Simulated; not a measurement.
# The series with 46 electrons, Pd to Cn⁶⁶⁺

The task here is to estimate one member of a computed series from the others.

Program: a radial shooting solver on a logarithmic mesh, Libxc functionals. Level of theory: Dirac Kohn-Sham, LDA (Slater exchange, Perdew-Wang correlation), spin-unpolarised, spherical densities, finite nucleus. These are calculated values, not measurements, unless marked.

## Starting point

* electrons: 46
* ions: Pd, In³⁺, Te⁶⁺, Cs⁹⁺, Ce¹²⁺, Pm¹⁵⁺, Gd¹⁸⁺, Ho²¹⁺, Yb²⁴⁺, Ta²⁷⁺, Os³⁰⁺, Au³³⁺, Pb³⁶⁺, At³⁹⁺, Ra⁴²⁺, Pa⁴⁵⁺, Pu⁴⁸⁺, Bk⁵¹⁺, Fm⁵⁴⁺, Lr⁵⁷⁺, Sg⁶⁰⁺, Mt⁶³⁺, Cn⁶⁶⁺
* configuration: [Kr] 4d10

Outer shells as boxes (Hund's rule):

[Kr] 4d10
```
[Kr] core
4d [↑↓][↑↓][↑↓][↑↓][↑↓]
```

The first run:

Settings of this run:

```text
Z 46
configuration [Kr] 4d10
relativity Dirac
functional lda,pw
spin unpolarised
j_filling average
nucleus finite rms 4.5318 fm
c 137.035999084
```

Steps of the session up to this table: Pd.

One table of the session follows, with a row left open; its other results are not shown here.

Sizes of the orbitals, from the radial functions (bohr):

```
level     <r>  outermost maximum (interpolated)  90 % within  nodes
3p3/2  0.3826                             0.339        0.576      1
3d3/2  0.3559                             0.280        0.565      0
3d5/2  0.3594                             0.283        0.570      0
4s1/2  0.9459                             0.850         1.38      3
4p1/2   1.021                             0.892         1.52      2
4p3/2       ?                                 ?            ?      ?
4d3/2   1.570                              1.09         2.62      1
4d5/2   1.607                              1.11         2.70      1
```

Estimate the missing values for 4p3/2.

The run gave: <r>: 1.054; outermost maximum (interpolated): 0.917; 90 % within: 1.57; nodes: 2. In the column «<r>» it lies between 4p1/2 (1.021) and 4d3/2 (1.570).

Run times: 23 timed runs behind this took 0.06 to 0.07 s of wall time each (median 0.06 s), on one thread (processor not recorded).
